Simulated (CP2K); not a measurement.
# C2H3ClFIn (SMILES C=[CH][In]([F])[Cl]), step by step

Wanted: a structure relaxation (PM6), then a short trajectory (PM6) of C2H3ClFIn. 

The results are computed with CP2K 2026.2.

3 further runs of the same task are left out: 1 that didn't finish, 2 set aside as unsound or not needed.

## Step 1: The molecule

C2H3ClFIn: 8 atoms, total charge 0, spin state singlet. As SMILES, `C=[CH][In]([F])[Cl]`. The coordinates come from a PBE0-D4/def2-TZVP relaxation. This is one conformer, not always the lowest. The run starts from this shape.

Bond lengths: C1–C2 1.328 Å, C2–In3 2.103 Å, In3–F4 1.949 Å, In3–Cl5 2.308 Å, C1–H6 1.088 Å, C1–H7 1.086 Å, C2–H8 1.085 Å. Angles: C1–C2–In3 120.1°, C2–In3–F4 116.8°, C2–In3–Cl5 132.7°, F4–In3–Cl5 110.5°, C1–C2–H8 120.5°, In3–C2–H8 119.4°, C2–C1–H6 121.2°, C2–C1–H7 122.7°, H6–C1–H7 116.0°.

## Step 2: A structure relaxation at PM6 (run 1)

molecule.xyz

```xyz
8

C     -0.964300    -0.232400     1.181000
C      0.226600     0.193900     0.775300
In     0.732400     0.128000    -1.265100
F     -0.615400    -0.577500    -2.483800
Cl     2.630200     0.739700    -2.427700
H     -1.244700    -0.206200     2.232000
H     -1.711700    -0.624200     0.497900
H      0.946900     0.578800     1.490300
```

molecule.inp

```
&GLOBAL
  PROJECT_NAME molecule
  RUN_TYPE GEO_OPT
  PRINT_LEVEL LOW
&END GLOBAL

&FORCE_EVAL
  METHOD QS
  &DFT
    # Quickstep
    &QS
      METHOD PM6
      EPS_DEFAULT 1.0E-10
      &SE
        &COULOMB
          CUTOFF [angstrom] 50
          RC_RANGE [angstrom] 0
        &END COULOMB
        &EXCHANGE
          CUTOFF [angstrom] 50
          RC_RANGE [angstrom] 0
        &END EXCHANGE
      &END SE
    &END QS
    # isolated system
    &POISSON
      PERIODIC NONE
      POISSON_SOLVER ANALYTIC
    &END POISSON
    &SCF
      SCF_GUESS ATOMIC
      EPS_SCF 1.0E-07
      MAX_SCF 100
      ADDED_MOS 4
      &DIAGONALIZATION
        ALGORITHM STANDARD
      &END DIAGONALIZATION
      &MIXING
        METHOD DIRECT_P_MIXING
        ALPHA 0.4
      &END MIXING
    &END SCF
    &PRINT
      &MOMENTS
        PERIODIC F
        REFERENCE COM
        MAX_MOMENT 1
      &END MOMENTS
      &MULLIKEN OFF
      &END MULLIKEN
      &HIRSHFELD OFF
      &END HIRSHFELD
    &END PRINT
  &END DFT
  # structure
  &SUBSYS
    &CELL
      ABC 12.3 9.4 12.7
      PERIODIC NONE
    &END CELL
    &TOPOLOGY
      COORD_FILE_NAME molecule.xyz
      COORD_FILE_FORMAT XYZ
      &CENTER_COORDINATES
      &END CENTER_COORDINATES
    &END TOPOLOGY
  &END SUBSYS
&END FORCE_EVAL

# ionic moves
&MOTION
  &GEO_OPT
    OPTIMIZER BFGS
    MAX_ITER 100
    MAX_FORCE 4.5E-04
    RMS_FORCE 3.0E-04
  &END GEO_OPT
  &PRINT
    &TRAJECTORY
      &EACH
        GEO_OPT 1
      &END EACH
    &END TRAJECTORY
    &FORCES ON
      &EACH
        GEO_OPT 1
      &END EACH
    &END FORCES
    &RESTART OFF
    &END RESTART
    &RESTART_HISTORY OFF
    &END RESTART_HISTORY
  &END PRINT
&END MOTION
```

Command:

```
$ OMP_NUM_THREADS=1 cp2k.psmp -i molecule.inp > molecule.out 2>&1
```

The log of the run:

```text
CP2K| version string:                                       CP2K version 2026.2
[...]
 GLOBAL| Method name                                                        CP2K
[...]
 GLOBAL| Run type                                                        GEO_OPT
[...]
                             - Atoms:                                          8
[...]
                             - Spherical basis functions:                     28
[...]
 Number of electrons:                                                         28
[...]
     1 P_Mix/Diag. 0.40E+00    0.0     0.77994445       -34.2286456191 -3.42E+01
[...]
  *** SCF run converged in    24 steps ***
[...]
 ENERGY| Total FORCE_EVAL ( QS ) energy [hartree]            -39.187476385758863
[...]
 OPT| Step number                                                              0
[...]
 OPT| Total energy [hartree]                                      -39.1874763858
[...]
 OPT| Step number                                                             12
[...]
 OPT| Total energy [hartree]                                      -39.1900697353
[...]
 OPT| Step number                                                             13
[...]
 OPT| Total energy [hartree]                                      -39.1900703322
[...]
 ***                    GEOMETRY OPTIMIZATION COMPLETED                      ***
[...]
    14 DIIS/Diag.  0.35E-07    0.0     0.00000004       -39.1900703322 -4.26E-14
  *** SCF run converged in    14 steps ***
  Core-core repulsion energy [eV]:                           1464.40093645806860
  Core Hamiltonian energy [eV]:                             -1750.90540833109117
  Two-electron integral energy [eV]:                        -1559.82315060553128
  Electronic energy [eV]:                                   -2530.81698363385658
  Total energy [eV]:                                        -1066.41604717578821
  Atomic reference energy [eV]:                              1064.00789150598553
  Heat of formation [kcal/mol]:                               -55.53339341004139
[...]
 SE_DIPOLE| Moment [Debye]          0.97670549      -0.09319899      -3.67882243
 SE_DIPOLE| Derivative [a.u.]       0.00000000       0.00000000       0.00000000
 ENERGY| Total FORCE_EVAL ( QS ) energy [hartree]            -39.190070332231429
[...]
```

Wall time 2.2 s (1 thread of Intel Xeon Platinum 8259CL at 2.50GHz (Skylake/Cascade Lake), shared host); peak memory 0.19 GiB.

The path in brief:

```csv
step,energy from the first frame kept (eV),largest force (eV/Å)
1,0.0000,0.4979
2,-0.0137,0.1628
3,-0.0177,0.0825
4,-0.0202,0.0854
5,-0.0237,0.0866
6,-0.0277,0.1840
7,-0.0311,0.2030
8,-0.0333,0.1211
9,-0.0342,0.0349
10,-0.0345,0.0352
11,-0.0346,0.0331
12,-0.0347,0.0165
13,-0.0347,0.0069
14,-0.0347,0.0069
```

After the run. Bond lengths: C1–C2 1.321 Å, C2–In3 2.126 Å, In3–F4 1.967 Å, In3–Cl5 2.344 Å, C1–H6 1.086 Å, C1–H7 1.083 Å, C2–H8 1.078 Å. Angles: C1–C2–In3 122.1°, C2–In3–F4 123.9°, C2–In3–Cl5 125.1°, F4–In3–Cl5 111.0°, C1–C2–H8 126.0°, In3–C2–H8 111.9°, C2–C1–H6 123.0°, C2–C1–H7 124.4°, H6–C1–H7 112.6°.

## Step 3: A short trajectory at PM6 (NVE dynamics) (run 2)

job.py

```python
import numpy as np
from ase import Atoms
from ase.calculators.cp2k import CP2K
from ase import units
from ase.md.verlet import VelocityVerlet
from ase.md.velocitydistribution import MaxwellBoltzmannDistribution, Stationary, ZeroRotation

atoms = Atoms(['C', 'C', 'In', 'F', 'Cl', 'H', 'H', 'H'],
              positions=[(4.722140, 4.415559, 7.715122),
                         (5.884689, 4.821299, 7.236628),
                         (6.346662, 4.732935, 5.163541),
                         (5.111348, 4.052907, 3.792886),
                         (8.370533, 5.422482, 4.203469),
                         (4.471408, 4.454633, 8.771526),
                         (3.918311, 4.011928, 7.111211),
                         (6.700920, 5.226360, 7.812706)])
atoms.set_cell([12.5, 9.4, 13.0])
atoms.center()
inp = """
&FORCE_EVAL
 METHOD QS
 &DFT
  CHARGE 0
  MULTIPLICITY 1
  &QS
   METHOD PM6
   EPS_DEFAULT 1.0E-10
   &SE
    &COULOMB
     CUTOFF [angstrom] 50
     RC_RANGE [angstrom] 0
    &END COULOMB
    &EXCHANGE
     CUTOFF [angstrom] 50
     RC_RANGE [angstrom] 0
    &END EXCHANGE
   &END SE
  &END QS
  &POISSON
   PERIODIC NONE
   POISSON_SOLVER ANALYTIC
  &END POISSON
  &SCF
   SCF_GUESS ATOMIC
   EPS_SCF 1.0E-07
   MAX_SCF 100
   ADDED_MOS 4
   &DIAGONALIZATION
    ALGORITHM STANDARD
   &END DIAGONALIZATION
   &MIXING
    METHOD DIRECT_P_MIXING
    ALPHA 0.4
   &END MIXING
  &END SCF
  &PRINT
   &MOMENTS
    PERIODIC F
    REFERENCE COM
    MAX_MOMENT 1
   &END MOMENTS
   &MULLIKEN OFF
   &END MULLIKEN
   &HIRSHFELD OFF
   &END HIRSHFELD
  &END PRINT
 &END DFT
 &SUBSYS
 &END SUBSYS
&END FORCE_EVAL
"""
calc = CP2K(command="cp2k.psmp -s", label="gas", inp=inp, basis_set=None, basis_set_file=None, potential_file=None, pseudo_potential=None, xc=None, cutoff=None, max_scf=None, charge=None, uks=False,
            force_eval_method=None, print_level="LOW", poisson_solver=None, stress_tensor=False)
atoms.calc = calc
MaxwellBoltzmannDistribution(atoms, temperature_K=100, rng=np.random.default_rng(9946))
Stationary(atoms)
ZeroRotation(atoms)
dyn = VelocityVerlet(atoms, timestep=0.25 * units.fs, trajectory="md.traj")
def report():
    print(f"{dyn.nsteps:4d} {atoms.get_potential_energy():16.6f} {atoms.get_kinetic_energy():10.6f} {atoms.get_temperature():8.1f}")
dyn.attach(report)
print("step   Epot/eV   Ekin/eV   T/K")
dyn.run(30)
```

Command:

```
$ OMP_NUM_THREADS=1 python job.py
```

The log of the run:

```text
job.py:75: DeprecationWarning: Use thermalize_momenta
  MaxwellBoltzmannDistribution(atoms, temperature_K=100, rng=np.random.default_rng(9946))
step   Epot/eV   Ekin/eV   T/K
   0     -1066.416047   0.177860    172.0
   1     -1066.415246   0.177061    171.2
   2     -1066.412880   0.174702    168.9
   3     -1066.409061   0.170894    165.3
   4     -1066.403972   0.165820    160.4
   5     -1066.397855   0.159720    154.5
   6     -1066.390994   0.152879    147.8
   7     -1066.383699   0.145604    140.8
   8     -1066.376286   0.138210    133.7
   9     -1066.369062   0.131003    126.7
  10     -1066.362305   0.124261    120.2
  11     -1066.356250   0.118217    114.3
  12     -1066.351081   0.113055    109.3
  13     -1066.346916   0.108894    105.3
  14     -1066.343807   0.105784    102.3
  15     -1066.341739   0.103710    100.3
  16     -1066.340626   0.102589     99.2
  17     -1066.340326   0.102277     98.9
  18     -1066.340646   0.102583     99.2
  19     -1066.341355   0.103275     99.9
  20     -1066.342198   0.104102    100.7
  21     -1066.342918   0.104806    101.4
  22     -1066.343266   0.105141    101.7
  23     -1066.343025   0.104888    101.4
  24     -1066.342021   0.103877    100.5
  25     -1066.340140   0.101994     98.6
  26     -1066.337338   0.099193     95.9
  27     -1066.333642   0.095504     92.4
  28     -1066.329160   0.091033     88.0
  29     -1066.324068   0.085955     83.1
  30     -1066.318604   0.080509     77.9
```

gas.out:

```text
CP2K| version string:                                       CP2K version 2026.2
 CP2K| Input file name                                                   gas.inp

[... 25 lines left out ...]
 *** WARNING in qs_kind_types.F:2264 :: Information provided in the input ***
[... 132 lines left out ...]
  *** SCF run converged in    14 steps ***
[... 58 lines left out ...]
 SE_DIPOLE| Dipole type                                             non-periodic
[... 49 lines left out ...]
 SE_DIPOLE| Derivative [a.u.]       0.00000000       0.00000000       0.00000000
[... 85 lines left out ...]
  Total energy [eV]:                                        -1066.39785476000679
[... 52 lines left out ...]
 SE_DIPOLE| Moment [a.u.]           0.39529122      -0.04357229      -1.44622841
[... 63 lines left out ...]
  Step     Update method      Time    Convergence         Total energy    Change
[... 16 lines left out ...]
  *** SCF run converged in    14 steps ***

  Core-core repulsion energy [eV]:                           1461.08848994235609
  Core Hamiltonian energy [eV]:                             -1750.34412315228110
  Two-electron integral energy [eV]:                        -1554.24130645741502
  Electronic energy [eV]:
```

Wall time 3.6 s (1 thread of Intel Xeon Platinum 8259CL at 2.50GHz (Skylake/Cascade Lake), shared host); peak memory 0.19 GiB.

Step by step:

```csv
step,potential energy change (eV),largest force (eV/Å),temperature (K)
0,0.0000,0.0069,172
2,0.0032,0.2530,169
4,0.0121,0.4912,160
6,0.0251,0.6992,148
8,0.0398,0.8663,134
10,0.0537,0.9849,120
12,0.0650,1.0503,109
14,0.0722,1.0608,102
16,0.0754,1.0174,99
18,0.0754,0.9251,99
20,0.0738,0.9239,101
22,0.0728,1.0714,102
24,0.0740,1.2244,100
26,0.0787,1.3711,96
28,0.0869,1.4982,88
30,0.0974,1.5922,78
```

## Step 4: Outcome

| quantity | value |
| --- | --- |
| run 1, PM6: total energy at the end | -39.19007 Eh |
| run 1, PM6: dipole moment | 3.81 D |
| run 1, PM6: heat of formation | -55.5 kcal/mol |
| run 2, PM6: potential energy of the last frame | -39.18649 Eh |

**Reading.** The optimisation (run 1, PM6) took 13 steps. The run spans only 8 fs, so it is not equilibrated: the temperature averages 96 K over its second half, against 172 K at the start, as kinetic energy flows into the vibrations of a start near a minimum.
